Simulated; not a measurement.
**LuSn6Ge6: relaxing cell and atoms at 5 GPa**

Aim: in LuSn6Ge6, a known cell with elements exchanged on some sites, relax cell and atoms at 5 GPa, then read levels, charges and fields where it ends.

Computed, not measured: unnamed code, DFT, r2SCAN, no spin polarisation, plane waves, PAW.

**1. The structure**

Cell: a = 5.768 Å, b = 5.758 Å, c = 8.994 Å, α = 89.90°, β = 89.44°, γ = 62.27°. Nearest neighbours (Å) of the first eight atoms: Ge1: 1 Ge at 2.45; Ge2: 1 Ge at 2.45, 3 Sn at 2.56 to 2.75; Ge3: 1 Sn at 2.17; Ge4: 6 Sn at 2.46 to 2.72; Sn5: 3 Ge at 2.49 to 2.76, 2 Sn at 2.59 to 2.77; Sn6: 6 Ge at 2.70 to 3.16, 4 Sn at 2.77 to 3.03; Sn7: 4 Ge at 2.58 to 2.94, 3 Sn at 2.59 to 3.03; Sn8: 2 Sn at 2.43 to 2.76, 3 Ge at 2.56 to 2.71.

Structure file:

```cif
data_structure
_symmetry_space_group_name_H-M 'P 1'
_symmetry_Int_Tables_number 1
_cell_length_a 5.7684
_cell_length_b 5.7585
_cell_length_c 8.9945
_cell_angle_alpha 89.904
_cell_angle_beta 89.438
_cell_angle_gamma 62.274
_cell_volume 264.45
loop_
_atom_site_label
_atom_site_type_symbol
_atom_site_fract_x
_atom_site_fract_y
_atom_site_fract_z
_atom_site_occupancy
Ge1 Ge 0.99674 0.98789 0.11997 1
Ge2 Ge 0.99028 0.04908 0.85018 1
Ge3 Ge 0.40892 0.24031 0.97391 1
Ge4 Ge 0.64049 0.65068 0.01133 1
Sn1 Sn 0.49863 0.46507 0.22278 1
Sn2 Sn 0.47705 0.99506 0.23965 1
Sn3 Sn 0.94897 0.45665 0.25467 1
Sn4 Sn 0.95838 0.48917 0.76889 1
Sn5 Sn 0.49898 0.95195 0.79887 1
Sn6 Sn 0.54415 0.47335 0.76894 1
Lu1 Lu 0.97437 0.98521 0.49316 1
Ge5 Ge 0.32678 0.38189 0.49090 1
Ge6 Ge 0.72423 0.63377 0.50876 1
```

It starts from an earlier solution of the starting cell (checkpoint.read).

**2. The relaxation**

Input file input.yaml:

```yaml
crystal:
  lattice:
    - [2.985051, 4.935924, 0.028197]
    - [-2.975295, 4.930292, 0.005111]
    - [0.036035, 0.030017, 8.994345]
  atoms:
    - { symbol: Ge, position: [0.99674, 0.987889, 0.119968] }
    - { symbol: Ge, position: [0.990278, 0.049083, 0.850175] }
    - { symbol: Ge, position: [0.408918, 0.240309, 0.973907] }
    - { symbol: Ge, position: [0.640487, 0.650675, 0.011334] }
    - { symbol: Sn, position: [0.498632, 0.465072, 0.222784] }
    - { symbol: Sn, position: [0.47705, 0.995058, 0.239652] }
    - { symbol: Sn, position: [0.948974, 0.456647, 0.254669] }
    - { symbol: Sn, position: [0.958381, 0.489172, 0.768894] }
    - { symbol: Sn, position: [0.498977, 0.951949, 0.798868] }
    - { symbol: Sn, position: [0.544151, 0.473354, 0.768935] }
    - { symbol: Lu, position: [0.974375, 0.985207, 0.493158] }
    - { symbol: Ge, position: [0.326783, 0.381886, 0.490901] }
    - { symbol: Ge, position: [0.724231, 0.633771, 0.50876] }
kpoints:
  mp_grid: { grid: [4, 4, 2], shift: [0.0, 0.5, 0.0] }
magnetization:
  spin_polarized: false
scf:
  occupations: { method: fermi_dirac, width: 0.0269 }
  lower_state_search: "off"
hamiltonian:
  pseudopotentials: { kind: paw }
  xc: r2scan
basis:
  ecutwfc: 500
  fft_grid_basis: typed
relax:
  max_steps: 60
  cell: { p_target: 5.0 }
  f_tol: 0.03
output:
  forces: true
  stress: true
  eigenvalues: true
  populations: true
  elf: true
  write_potential: true
  volumetric_format: npy
  dos:
    e_range: [-12, 8]
    de: 0.05
    projected: { site_lists: { Ge: [Ge], Lu: [Lu], Sn: [Sn] } }
  write_density: true
  bader: false
checkpoint:
  read: saved_state
```

On the command line:

```console
$ dft run input.yaml --threads 2 --pin off --max-ram 4096MiB --backend cpu --events-out ev --progress --plain --runs-dir out
```

The program printed:

```text
Warning: RAYON_NUM_THREADS=2 ignored (pool sized by the plan → 2); use --threads N
Lu: projections on atomic orbitals take those of the free atom [Kr 4d10] 4f14 5s2 5p6 5d1 6s2, of charge +0.00 (hamiltonian.pseudopotentials.projection_atoms); the dataset's partial waves leave at most 5.1e-5 of an orbital's norm unspanned inside its sphere
Engine: dft, aarch64-unknown-linux-gnu
Pseudopotentials: kind: paw
Pseudopotential: Ge, paw, valence charge 14, recommended cutoff 500 eV (meta_gga), Ge.paw
Pseudopotential: Sn, paw, valence charge 14, recommended cutoff 500 eV (meta_gga), Sn.paw
Pseudopotential: Lu, paw, valence charge 25, recommended cutoff 500 eV (meta_gga), Lu.paw
Functional definition: r2SCAN
  parameter k0 = 0.174
  parameter k1 = 0.065
  parameter a1 = 4.9479
  exchange = r2scan_x(k0 = k0, k1 = k1, a1 = a1)
  correlation = r2scan_c
Crystal: 13 atoms, lattice volume = 264.454 Å³
Basis set: ecut = 500 eV, 6761 PW (Γ), exchange–correlation on 180×180×288 points (64 copies of the dense FFT grid, shifted against one another)
Bands: 116, of which v1, the nominal top of the filled ones, is band 97 counted from 1 (96 counted from 0)
Symmetry: 1 space group operations
Space group: P1 (ITA 1), of the structure as read, at distance tolerance 6.4e-5 Å
k-points: 16 of 32 (time reversal used)
Non-local potential: Ge, projectors of the file, l = 0: 2, l = 1: 2, l = 2: 3, l = 3: 1
Non-local potential: Sn, projectors of the file, l = 0: 2, l = 1: 2, l = 2: 2, l = 3: 2
Non-local potential: Lu, projectors of the file, l = 0: 3, l = 1: 2, l = 2: 2, l = 3: 3
PAW form: soft (Blöchl's): semilocal exchange-correlation on the pseudo side does not see the compensation charge
PAW frozen core: Ge, regenerated for the run's functional (the file was generated under x = pbe(κ = 0.804, μ = 0.2195149727645171), c = pbe(β = 0.06672455060314922))
PAW frozen core: Sn, regenerated for the run's functional (the file was generated under x = pbe(κ = 0.804, μ = 0.2195149727645171), c = pbe(β = 0.06672455060314922))
PAW frozen core: Lu, regenerated for the run's functional (the file was generated under x = pbe(κ = 0.804, μ = 0.2195149727645171), c = pbe(β = 0.06672455060314922))
PAW one-centre angular grid: Ge, 590 points (default); XC on 160 Gauss nodes
PAW one-centre angular grid: Sn, 590 points (default); XC on 249 of its mesh's 2787 points in the sphere
PAW one-centre angular grid: Lu, 974 points (default); XC on 160 Gauss nodes
Initial density: read from a saved state, or passed on in memory by an earlier SCF of this step, an earlier step, the calling program or the single point that the run made first
Initial wavefunctions: pseudopotential atomic-orbital guess
Functional: x = r2scan, c = r2scan; τ floored in thin density (d = 2e-4 eV/Å³)
iter 1 solved again at ethr=6.87e-7 eV; its pass at ethr=3.10e-3 eV (dr2=1.33e-3 eV) is discarded
SCF iter   1: F=-76779.238677 eV  HF=-76779.236266 eV  |F-HF|=2.41e-3  |Δ(HF+E_count)|=         —  Δρ=8.24e-4  dr2=1.22e-3  dr2_τ=1.50e-4  ethr=6.87e-7  ⟨swp⟩=3.1  Hψ=13528  notcnv=0
preconditioner: auto → Kerker (q_TF=auto, 2.589 Å⁻¹)  [metal: Δε(μ)=0.022 eV  Ē_g=20.907 eV  σ=0.027 eV  W_gap=0.20  n_scr=86 (ndim 8)  ℏωp=31.6 eV  f_vac=0.000  D(μ)=6.24/eV (n_scr^D=34)]
SCF iter   2: F=-76779.239042 eV  HF=-76779.238547 eV  |F-HF|=4.95e-4  |Δ(HF+E_count)|=   2.28e-3  Δρ=4.83e-4  dr2=5.10e-4  dr2_τ=2.60e-5  ethr=6.31e-7  ⟨swp⟩=2.0  Hψ=3555  notcnv=0
SCF iter   3: F=-76779.239069 eV  HF=-76779.239292 eV  |F-HF|=2.23e-4  |Δ(HF+E_count)|=   7.44e-4  Δρ=1.55e-4  dr2=7.03e-5  dr2_τ=4.95e-6  ethr=2.64e-7  ⟨swp⟩=2.0  Hψ=3466  notcnv=0
SCF iter   4: F=-76779.239208 eV  HF=-76779.239189 eV  |F-HF|=1.88e-5  |Δ(HF+E_count)|=   1.03e-4  Δρ=9.60e-5  dr2=1.77e-5  dr2_τ=1.33e-6  ethr=3.64e-8  ⟨swp⟩=3.0  Hψ=4305  notcnv=0
SCF iter   5: F=-76779.239214 eV  HF=-76779.239212 eV  |F-HF|=2.65e-6  |Δ(HF+E_count)|=   2.27e-5  Δρ=3.70e-5  dr2=3.62e-6  dr2_τ=2.54e-7  ethr=9.18e-9  ⟨swp⟩=2.0  Hψ=3402  notcnv=0
SCF iter   6: F=-76779.239216 eV  HF=-76779.239216 eV  |F-HF|=4.22e-7  |Δ(HF+E_count)|=   4.16e-6  Δρ=1.22e-5  dr2=4.32e-7  dr2_τ=2.13e-8  ethr=1.87e-9  ⟨swp⟩=2.0  Hψ=3386  notcnv=0
SCF iter   7: F=-76779.239216 eV  HF=-76779.239216 eV  |F-HF|=7.32e-8  |Δ(HF+E_count)|=   5.47e-7  Δρ=5.94e-6  dr2=9.26e-8  dr2_τ=3.71e-9  ethr=5.18e-11  ⟨swp⟩=13.2  Hψ=16965  notcnv=0
SCF 1 converged in 7 iterations: F = -76779.239216 eV  dr2 = 9.26e-8
relax step   1: F+E_penalty+E_count = -76779.23921635 eV  Δ(F+E_penalty+E_count) = +0.000e0 eV  max|allowed force component| = 7.490e0 eV/Å  Δτ_max = 0.0000 Å  P = +26.857 GPa  Ω = 264.454 Å³  (7 SCF iters, dr2 threshold 1.00e-7 eV, accepted)
[... from here on, the SCF cycles and remarks between the steps are left out, and one step in 5 is shown ...]
relax step   2: F+E_penalty+E_count = -76785.47540826 eV  Δ(F+E_penalty+E_count) = -6.236e0 eV  max|allowed force component| = 2.455e0 eV/Å  Δτ_max = 0.1992 Å  P = +9.698 GPa  Ω = 290.182 Å³  energy of the carried Pulay correction = -5.216e-3 eV  (10 SCF iters, dr2 threshold 1.30e-6 eV, accepted)
relax step   5: F+E_penalty+E_count = -76788.70357929 eV  Δ(F+E_penalty+E_count) = -8.315e-1 eV  max|allowed force component| = 5.832e-1 eV/Å  Δτ_max = 0.1950 Å  P = +4.604 GPa  Ω = 295.827 Å³  energy of the carried Pulay correction = -6.297e-3 eV  (10 SCF iters, dr2 threshold 1.30e-6 eV, accepted)
relax step  10: F+E_penalty+E_count = -76790.19788307 eV  Δ(F+E_penalty+E_count) = -9.182e-2 eV  max|allowed force component| = 2.304e-1 eV/Å  Δτ_max = 0.2000 Å  P = +4.888 GPa  Ω = 288.916 Å³  energy of the carried Pulay correction = -4.971e-3 eV  (10 SCF iters, dr2 threshold 1.30e-6 eV, accepted)
relax step  15: F+E_penalty+E_count = -76790.32658562 eV  Δ(F+E_penalty+E_count) = -4.114e-2 eV  max|allowed force component| = 1.962e-1 eV/Å  Δτ_max = 0.2000 Å  P = +5.185 GPa  Ω = 288.233 Å³  energy of the carried Pulay correction = -4.838e-3 eV  (10 SCF iters, dr2 threshold 1.30e-6 eV, accepted)
relax step  20: F+E_penalty+E_count = -76790.39156059 eV  Δ(F+E_penalty+E_count) = -1.438e-2 eV  max|allowed force component| = 2.812e-2 eV/Å  Δτ_max = 0.0303 Å  P = +5.019 GPa  Ω = 288.548 Å³  energy of the carried Pulay correction = -4.899e-3 eV  (8 SCF iters, dr2 threshold 9.46e-7 eV, accepted)
relax step  21: F+E_penalty+E_count = -76790.39641715 eV  Δ(F+E_penalty+E_count) = -4.857e-3 eV  max|allowed force component| = 6.052e-2 eV/Å  Δτ_max = 0.0480 Å  P = +5.075 GPa  Ω = 288.695 Å³  energy of the carried Pulay correction = -4.928e-3 eV  (11 SCF iters, dr2 threshold 2.45e-8 eV, accepted)
[... 8 lines left out ...]
Not shown to be relaxed: the result of the last step that the relaxation accepted ahead of a failure or stop of its walk (no file at a place of the run's own has it by now):
  at the cell (Å, a vector a row)
    3.1206908246409233 5.668229304194795 0.030338091295250204
    -2.874986680841162 5.518107885769127 0.2207881049846097
    -0.2840315654884137 0.23501751595139528 8.628176892180305
  and the positions (Å, a site a row)
    -0.1835000316951988 10.74472034856612 1.650271161835069
    3.063721190682091 5.9885210633486174 7.621079301068962
    0.49107753840014723 3.9404334594699155 8.819755990692071
    -0.6108436694573179 7.278919908795814 -0.3835435789075591
    -0.5501568337984288 5.513542488270143 1.8772369074959345
    -0.9783277141514939 8.25866263025134 2.9314212020851484
    1.8988208312859902 7.791824714225861 1.901371254166877
    1.278212304166209 9.063306519063103 7.445737564522032
    -1.8570615094506735 7.69448137097088 5.654773885568959
    0.5009422810585246 5.713664642360086 6.6784165423252455
    -0.19020756661616925 10.748263740828913 4.670384243718502
    -0.3131093723453966 4.511477282865716 4.414583635792683
    1.3422516065734371 8.047096008952074 4.804970841686606
SCF converged after 11 iterations
the last check of whether an eigenvalue changes by more than its tolerance under the output density was not made (final_scf_run_ended)
Free energy (F): -76790.396417 eV
Harris-Foulkes:  -76790.396417 eV  (|F-HF|=1.75e-10)
Internal energy: -76790.388066 eV  (E = F + TS)
E sigma→0 (E₀):  -76790.392242 eV
Entropy (-TS):   -0.008351 eV (-0.642 meV/atom)
Fermi energy:    12.011247 eV
--- Per-component energies (eV) ---
  E_band       = -1176.724514
  E_kinetic    = 2212.096130
  E_local      = -25231.604463  (includes V_loc(G=0)·N_el)
  E_nonlocal   = 2881.787568
  E_hartree    = 11982.589111
  E_xc         = -2883.961532
  E_vxc        = -1336.711193  (∫ρ·V_xc dr)
  E_paw        = -44529.541380  (= ΣΔE_a)
  E_vpaw       = -3747.014012  (= ΣTr[D̂ρ^β])
  E_aug_tail   = 0.001040  (compensation charges beyond the density's cutoff)
  E_vtau       = 79.541715  (kinetic-family band-sum trace: ∫τ·v_τ [+ j·A + Jᵃ·Aᵃ] dr)
  E_ewald      = -21220.329388
  E_core_change = -1.425152  (= ΣΔE_core)
  E_smearing   = -0.008351  (= −TS)
  E_closure    = 0.000000  (closes the sum)
  Σ components = -76790.396417   (vs F -76790.396417, Δ=0.00e0)
--- Forces (eV/Å), atoms counted from 1 ---
  atom   1  Ge     0.02053987    -0.06052225    -0.01158831
  atom   2  Ge     0.02679865     0.05988727     0.01137462
  atom   3  Ge    -0.02228827    -0.01369477     0.03438322
  atom   4  Ge    -0.01504829    -0.00700393     0.00724806
  atom   5  Sn     0.00713571    -0.03280261    -0.02528437
  atom   6  Sn    -0.02596699    -0.00815549    -0.05327690
  atom   7  Sn     0.04704931     0.02822079     0.02909177
  atom   8  Sn    -0.01501129    -0.02172877    -0.00402824
  atom   9  Sn    -0.00254637     0.02904166     0.01479907
  atom  10  Sn     0.00069034     0.02762316     0.01248570
  atom  11  Lu     0.00306558     0.01863446    -0.01795471
  atom  12  Ge    -0.01716460    -0.01865071    -0.00116061
  atom  13  Ge    -0.00727282    -0.00085503     0.00393930
  max |Σ_I F_I| component: 2.86e-5 eV/Å
--- Stress (GPa, compression-positive) ---
        4.945208      -0.014000       0.050211
       -0.014000       5.095584      -0.027563
        0.050211      -0.027563       5.090649
  P = ⅓ Tr σ = 5.0438 GPa (50.438 kbar)
--- Band table (eV; the first three rows and the last of 16) ---
[... 4 lines left out ...]
Step cancelled. What follows is not a result of the run: it is the report of the last solve that finished, which converged after 11 SCF iterations.
Free energy (F): -76790.396417 eV
Harris-Foulkes:  -76790.396417 eV  (|F-HF|=1.75e-10)
Internal energy: -76790.388066 eV  (E = F + TS)
E sigma→0 (E₀):  -76790.392242 eV
Entropy (-TS):   -0.008351 eV (-0.642 meV/atom)
Fermi energy:    12.011247 eV
--- Per-component energies (eV) ---
  E_band       = -1176.724514
  E_kinetic    = 2212.096130
  E_local      = -25231.604463  (includes V_loc(G=0)·N_el)
  E_nonlocal   = 2881.787568
  E_hartree    = 11982.589111
  E_xc         = -2883.961532
  E_vxc        = -1336.711193  (∫ρ·V_xc dr)
  E_paw        = -44529.541380  (= ΣΔE_a)
  E_vpaw       = -3747.014012  (= ΣTr[D̂ρ^β])
  E_aug_tail   = 0.001040  (compensation charges beyond the density's cutoff)
  E_vtau       = 79.541715  (kinetic-family band-sum trace: ∫τ·v_τ [+ j·A + Jᵃ·Aᵃ] dr)
  E_ewald      = -21220.329388
  E_core_change = -1.425152  (= ΣΔE_core)
  E_smearing   = -0.008351  (= −TS)
  E_closure    = 0.000000  (closes the sum)
  Σ components = -76790.396417   (vs F -76790.396417, Δ=0.00e0)
--- Forces (eV/Å), atoms counted from 1 ---
  atom   1  Ge     0.02053987    -0.06052225    -0.01158831
  atom   2  Ge     0.02679865     0.05988727     0.01137462
  atom   3  Ge    -0.02228827    -0.01369477     0.03438322
  atom   4  Ge    -0.01504829    -0.00700393     0.00724806
  atom   5  Sn     0.00713571    -0.03280261    -0.02528437
  atom   6  Sn    -0.02596699    -0.00815549    -0.05327690
  atom   7  Sn     0.04704931     0.02822079     0.02909177
  atom   8  Sn    -0.01501129    -0.02172877    -0.00402824
  atom   9  Sn    -0.00254637     0.02904166     0.01479907
  atom  10  Sn     0.00069034     0.02762316     0.01248570
  atom  11  Lu     0.00306558     0.01863446    -0.01795471
  atom  12  Ge    -0.01716460    -0.01865071    -0.00116061
  atom  13  Ge    -0.00727282    -0.00085503     0.00393930
  max |Σ_I F_I| component: 2.86e-5 eV/Å
--- Stress (GPa, compression-positive) ---
        4.945208      -0.014000       0.050211
       -0.014000       5.095584      -0.027563
        0.050211      -0.027563       5.090649
  P = ⅓ Tr σ = 5.0438 GPa (50.438 kbar)
--- Band table (eV; the first three rows and the last of 16) ---
[... 4 lines left out ...]
End of that report.
Error: SIGTERM received: cancelled by the caller after 4 completed SCF iterations
```

Wall time 1.8 h (2 threads of an Arm CPU, shared host).

The steps of the relaxation:

| step | energy from step 1 (eV/cell) | largest force component (eV/Å) | pressure (GPa) | volume (Å³) |
| --- | --- | --- | --- | --- |
| 1 | 0.0000 | 7.4896 | 26.86 | 264.45 |
| 2 | -6.2362 | 2.4546 | 9.70 | 290.18 |
| 3 | -7.5885 | 1.4923 | 6.32 | 295.87 |
| 4 | -8.6328 | 0.9410 | 4.82 | 297.43 |
| 5 | -9.4644 | 0.5832 | 4.60 | 295.83 |
| 6 | -9.9973 | 0.5411 | 4.81 | 292.55 |
| 7 | -10.3203 | 0.3547 | 5.46 | 289.78 |
| 8 | -10.6772 | 0.3267 | 5.03 | 291.03 |
| 9 | -10.8668 | 0.3001 | 4.85 | 290.77 |
| 10 | -10.9587 | 0.2304 | 4.89 | 288.92 |
| 11x | -10.8981 | 0.4397 | 5.18 | 287.63 |
| 12 | -11.0310 | 0.1353 | 4.76 | 289.00 |
| 13 | -11.0369 | 0.1434 | 4.93 | 288.21 |
| 14 | -11.0462 | 0.1447 | 5.16 | 287.41 |
| 15 | -11.0874 | 0.1962 | 5.18 | 288.23 |
| 16 | -11.1307 | 0.0928 | 4.87 | 288.82 |
| 17x | -11.1042 | 0.1594 | 5.07 | 288.62 |
| 18 | -11.1358 | 0.0735 | 5.04 | 288.27 |
| 19 | -11.1380 | 0.1231 | 5.15 | 288.30 |
| 20 | -11.1523 | 0.0281 | 5.02 | 288.55 |
| 21 | -11.1572 | 0.0605 | 5.07 | 288.70 |

Step 1 is the start. 2 steps were tried and not accepted (marked x). The job hit its time limit at 21 steps, unconverged.

| input's cell | before | last step | change |
| --- | --- | --- | --- |
| a (Å) | 5.768 | 6.471 | +12.2 % |
| b (Å) | 5.758 | 6.226 | +8.1 % |
| c (Å) | 8.994 | 8.636 | -4.0 % |
| α (°) | 89.90 | 85.71 | -4.19° |
| β (°) | 89.44 | 89.27 | -0.16° |
| γ (°) | 62.27 | 56.37 | -5.91° |
| volume (Å³/atom) | 20.34 | 22.21 | +9.2 % |

Largest move: Sn9, 1.64 Å, apart from the change of the cell.

With a target pressure of 5 GPa the walk minimises the enthalpy, not the energy.

**3. Summary of results**

| quantity | value |
| --- | --- |
| outcome | timeout |
| moves | 18 |
| largest move | 1.64 Å (Sn9) |
| largest force component at the last step | 0.061 eV/Å |

**Reading.** Since the walk did not reach its thresholds, the last geometry is only a point on the way.
